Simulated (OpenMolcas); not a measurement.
# Hf³⁺ among point charges: CASSCF and CASPT2 levels and susceptibility

How does a field of 6 point charges split the states of Hf³⁺, and what χT follows?

The numbers are computed with OpenMolcas 26.06 (state-averaged CASSCF and CASPT2, spin-orbit coupling by RASSI with atomic mean-field integrals), except any that are marked as measured or tabulated.

### 1 What is computed

```
Species                           : Hf³⁺ (hafnium, Z = 72, 69 electrons)
Basis                             : ANO-RCC-VDZP [7s6p4d2f1g], 68 functions
Scalar Hamiltonian                : DKH2, point nucleus
Inactive shells                   : 1s 2s 2p 3s 3p 3d 4s 4p 4d 4f 5s 5p
Active space                      : 1 electron in 5 orbitals (5d)
Some configurations of this space : 5d
Orbitals                          : optimised for each spin and parity, averaged over all roots
```

Outer shells as boxes (Hund's rule):

5d
```
5d [↑ ][  ][  ][  ][  ]
```

The ion sits among 6 point charges of -1 e arranged as a trigonal antiprism (D3d), 2.26 Å from the ion, with a polar angle of 44.3° against the regular 54.74°.

Each step is its own input file, run in one work folder so that later steps find the files of earlier ones. Labels, J, g values, rates, χT and fits are worked out afterwards by a script from the matrices that RASSI stores. The input lists half of the charges; inversion (Group=XYZ) makes the rest.

### 2 Basis and integrals

The input, a.inp:

```
&GATEWAY
Coord
1

Hf 0.0 0.0 0.0
Basis=ANO-RCC-VDZP
Group=XYZ
NoMove
AngMom=0.0 0.0 0.0
AMFI
XField
3 Angstrom 0
0.000000 1.579430 1.616478 -1.000000
1.367827 -0.789715 1.616478 -1.000000
1.367827 0.789715 -1.616478 -1.000000
&SEWARD
```

The log of the run:

```text
Basis set label: HF.ANO-RCC...7S6P4D2F1G.

      Electronic valence basis set:
      ------------------
      Associated Effective Charge  72.000000 au
      Associated Actual Charge     72.000000 au
      Nuclear Model: Point charge

      Shell  nPrim  nBasis  Cartesian Spherical Contaminant
         s      24       7        X
         p      21       6        X
         d      15       4                 X
         f      11       2                 X
         g       4       1                 X
                  Relativistic Douglas-Kroll-Hess integrals:
                    - DKH order of Hamiltonian: 2
                    - DKH order of Properties : 0
                  Atomic mean-field integrals
```

### 3 CASSCF: doublets of even parity, 5 roots

The input, a.inp:

```
&RASSCF
FileOrb=start.orb
Symmetry=1
Spin=2
nActEl=1 0 0
Inactive=15 19
Ras2=5 0
CIRoot=5 5 1
SDav=5
CIMx=300
Iter=120 100
PrWF=0.3
OrbListing=Nothing
MaxOrb=0
>>> COPY $Project.JobIph JOB001
```

start.orb holds the contracted functions of the basis, ordered by shell, or the orbitals of the step before.

The log of the run, cut to the lines that bear on the results:

```text
[...]
      Number of active orbitals                  5
[...]
      Spin quantum number                      0.5
[...]
      Active orbitals                            5   0
[...]
      Number of CSFs                             5
      Number of root(s) required                 5
[...]
      Convergence after 15 iterations
[...]
      Natural orbitals and occupation numbers for root  1
      sym 1:  -0.000000   0.000000   0.000000   0.000000   1.000000
      Natural orbitals and occupation numbers for root  2
      sym 1:   1.000000   0.000000  -0.000000   0.000000  -0.000000
      Natural orbitals and occupation numbers for root  3
      sym 1:   0.000000   1.000000   0.000000   0.000000   0.000000
::    RASSCF root number  1 Total energy: -15066.76251429
::    RASSCF root number  2 Total energy: -15066.76251428
::    RASSCF root number  3 Total energy: -15066.75028714
::    RASSCF root number  4 Total energy: -15066.69524005
::    RASSCF root number  5 Total energy: -15066.69524005
```

### 4 RASSI: spin-orbit coupling between the states

The input, a.inp:

```
&RASSI
NrOfJobIphs=1 5
1 2 3 4 5
IphNames
JOB001
EJob
SpinOrbit
DIPRint=1.0
SOCoupling=1000.0
Subsets=2
Property=9
'ANGMOM' 1 'ANGMOM' 2 'ANGMOM' 3 'MLTPL  1' 1 'MLTPL  1' 2 'MLTPL  1' 3
'AMFI' 1 'AMFI' 2 'AMFI' 3
SOProperty=3
'ANGMOM' 1 'ANGMOM' 2 'ANGMOM' 3
```

The log of the run, cut to the lines that bear on the results:

```text
SPIN-FREE ENERGIES:
  (Shifted by EMIN (a.u.) =     -15066.7625142858)
 SF State       Relative EMIN(au)   Rel lowest level(eV)    D:o, cm**(-1)      L_eff
     1             0.0000000000        0.0000000000              0.0000         2.0
     2             0.0000000098        0.0000002670              0.0022         2.0
     3             0.0122271419        0.3327174803           2683.5475         1.6
     4             0.0672742341        1.8306251698          14764.9877         1.8
     5             0.0672742372        1.8306252540          14764.9884         1.8
     Dipole printing threshold changed to   1.00000000E+00
Eigenvalues of complex Hamiltonian:
   -----------------------------------
  (Shifted by EMIN (a.u.) =     -15066.7625142858)
 SO State       Relative EMIN(au)   Rel lowest level(eV)    D:o, cm**(-1)     J-value
     1            -0.0092838321        0.0000000000              0.0000         1.0
     2            -0.0092838321        0.0000000000              0.0000         1.0
     3             0.0059069945        0.4133634482           3334.0011         1.2
     4             0.0059069945        0.4133634482           3334.0011         1.2
     5             0.0123160602        0.5877630106           4740.6284         1.6
     6             0.0123160602        0.5877630106           4740.6284         1.6
     7             0.0649557194        2.0201611082          16293.6982         1.8
     8             0.0649557194        2.0201611082          16293.6982         1.8
     9             0.0728806811        2.2358103029          18033.0262         1.8
    10             0.0728806811        2.2358103029          18033.0262         1.8
Weights of the five most important spin-orbit-free states for each spin-orbit state.
[...]
```

These steps: 3.7 s of run time, 1 thread, shared host.

States without spin-orbit coupling:

| state | degeneracy | E (cm-1) | free-ion L (%) |
| --- | --- | --- | --- |
| 2E | 2 | 0 | D (100) |
| 2A1 | 1 | 2684 | D (100) |
| 2E | 2 | 14765 | D (100) |

With spin-orbit coupling:

```json
{"E (cm-1)": "0.0", "Degeneracy": "2", "Label": "E3/2", "2S+1": "2", "g": "0.00 0.00 1.77"}
{"E (cm-1)": "3334", "Degeneracy": "2", "Label": "E1/2", "2S+1": "2", "g": "0.23 0.23 3.09"}
{"E (cm-1)": "4741", "Degeneracy": "2", "Label": "E1/2", "2S+1": "2", "g": "0.38 1.50 1.50"}
{"E (cm-1)": "16294", "Degeneracy": "2", "Label": "E1/2", "2S+1": "2", "g": "0.53 0.74 0.74"}
{"E (cm-1)": "18033", "Degeneracy": "2", "Label": "E3/2", "2S+1": "2", "g": "0.00 0.00 3.70"}
```

Principal g values are given for doublets only; a zero marks a field direction without first-order Zeeman splitting.

Powder χT (cm³ K/mol): 0.10 at 2 K, 0.10 at 5 K, 0.10 at 10 K, 0.10 at 20 K, 0.10 at 50 K, 0.11 at 100 K, 0.11 at 150 K, 0.12 at 200 K, 0.12 at 250 K, 0.13 at 300 K.

Orbitals of the lowest block (energies include the constant potential of the surroundings):

```csv
shell,space,energy (hartree),mean occupation,⟨r²⟩ (bohr²)
1s,inactive,-2409.2428,2.000,0.000463
2s,inactive,-416.9908,2.000,0.00755
2p,inactive,-367.3436,6.000,0.00621
3s,inactive,-96.9152,2.000,0.0495
3p,inactive,-81.7082,6.000,0.0500
3d,inactive,-63.0407,10.000,0.0419
4s,inactive,-20.3468,2.000,0.248
4p,inactive,-15.2388,6.000,0.281
4d,inactive,-8.3843,10.000,0.334
4f,inactive,-0.7747,14.000,0.553
5s,inactive,-2.5630,2.000,1.49
5p,inactive,-1.2127,6.000,2.01
5d,RAS2,,1.000,5.89
```

### 5 CASPT2: IPEA 0.25, imaginary shift 0.1 (closed shells correlated: 4f 5s 5p)

The input, a.inp:

```
>>> COPY JOB001 $Project.JobIph
&CASPT2
Multistate=5 1 2 3 4 5
NoMult
Frozen=14 9
IPEA=0.25
Imaginary=0.1
MaxIter=60
WThr=0.0 0.3 0.05
PrWF=0.5
NoMix
```

The log of the run:

```text
Orbital specifications:
      -----------------------

      Symmetry species                           1   2
                                                ag  au
      Frozen orbitals                           14   9
      Inactive orbitals                          1  10
      Active orbitals                            5   0
      Secondary orbitals                        16  13
      Deleted orbitals                           0   0
      Number of basis functions                 36  32
Type of calculation                        SS-CASPT2
      Fock operator                              state-specific
      IPEA shift                                 0.25
      Real shift                                 0.00
      Imaginary shift                            0.10
      The input orbitals will be transformed to quasi-canonical
Reference energy:      -15066.7625142858
      E2 (Non-variational):      -0.9065263816
      Shift correction:          -0.0001605709
      E2 (Variational):          -0.9066869525
      Total energy:          -15067.6692012383
      Residual norm:              0.0000003736
      Reference weight:           0.90466
      Contributions to the CASPT2 correlation energy
      Active & Virtual Only:         -0.0000000007
      One Inactive Excited:          -0.0358720501
      Two Inactive Excited:          -0.8706543308
Reference energy:      -15066.7625142760
      E2 (Non-variational):      -0.9063317094
      Shift correction:          -0.0001602475
      E2 (Variational):          -0.9064919569
      Total energy:          -15067.6690062329
      Residual norm:              0.0000003732
      Reference weight:           0.90473
      Contributions to the CASPT2 correlation energy
      Active & Virtual Only:         -0.0000000007
      One Inactive Excited:          -0.0356752421
      Two Inactive Excited:          -0.8706564667
::    CASPT2 Root  1     Total energy: -15067.66920124
::    CASPT2 Root  2     Total energy: -15067.66900623
::    CASPT2 Root  3     Total energy: -15067.65941914
::    CASPT2 Root  4     Total energy: -15067.60358048
::    CASPT2 Root  5     Total energy: -15067.60357983
```

Time for this run: 1.4 s (1 thread, shared host).

SS-CASPT2: lowest energy less the reference's lowest, -0.9066 hartree; reference weights 0.904 to 0.905.

States without spin-orbit coupling:

| state | degeneracy | E (cm-1) | free-ion L (%) |
| --- | --- | --- | --- |
| 2E | 2 | 0 | D (100) |
| 2A1 | 1 | 2126 | D (100) |
| 2E | 2 | 14381 | D (100) |

With spin-orbit coupling:

```tsv
E (cm-1)	Degeneracy	Label	2S+1	g
0	2	E3/2	2	0.00 0.00 1.77
3130	2	E1/2	2	0.06 0.06 1.65
4400	2	E1/2	2	1.33 1.33 1.81
15910	2	E1/2	2	0.54 0.73 0.73
17660	2	E3/2	2	0.00 0.00 3.70
```

Powder χT (cm³ K/mol): 0.10 at 2 K, 0.10 at 5 K, 0.10 at 10 K, 0.10 at 20 K, 0.10 at 50 K, 0.11 at 100 K, 0.11 at 150 K, 0.12 at 200 K, 0.12 at 250 K, 0.13 at 300 K.

### 6 The methods side by side

A. CASSCF
B. SS-CASPT2, IPEA 0.25, imaginary shift 0.1 (closed shells correlated: 4f 5s 5p)

```csv
method,ground state,first state of that spin (cm-1),first gap with spin-orbit (cm-1),χT at 300 K
A,2E,2A1 2684,3334.0,0.13
B,2E,2A1 2126,3133.2,0.13
```

### 7 What came out

```
                                            quantity                                                                           value
                                              method  SS-CASPT2, IPEA 0.25, imaginary shift 0.1 (closed shells correlated: 4f 5s 5p)
                              spin-free ground state                                                  2E, 2-fold in its orbital part
first state of the same spin within the active space                                                                2A1 at 2130 cm⁻¹
                                        lowest level                                               2-fold E3/2, g = 0.00, 0.00, 1.77
                                          next level                                                                     3133.2 cm⁻¹
                                         χT at 300 K                                                                  0.13 cm³ K/mol
                           effective moment at 300 K                                                                         1.01 μB
```

Cost by method:

```csv
method,time of its own steps,time with the reference
A. CASSCF,3.7 s,3.7 s
"B. SS-CASPT2, IPEA 0.25, imaginary shift 0.1, +4f 5s 5p",1.4 s,5.1 s
```

Times are of one thread on a shared host.

The spin-free ground state (2E) comes to 100 % from free-ion D terms and keeps the highest spin of the shell. χT at 300 K is 0.13, against 0.38 cm³ K/mol for the spin alone, so orbital moment lowers it. CASPT2 does not keep the components of a term degenerate, and the means are used. The field of point charges can differ much from that of real complexes. Point charges carry no covalency, so the field is a model and not that of real ligands.

Time and hardware: of two timed runs behind this, the shorter needed 1.4 s of wall time and the longer 3.7 s, on one thread (processor not recorded).
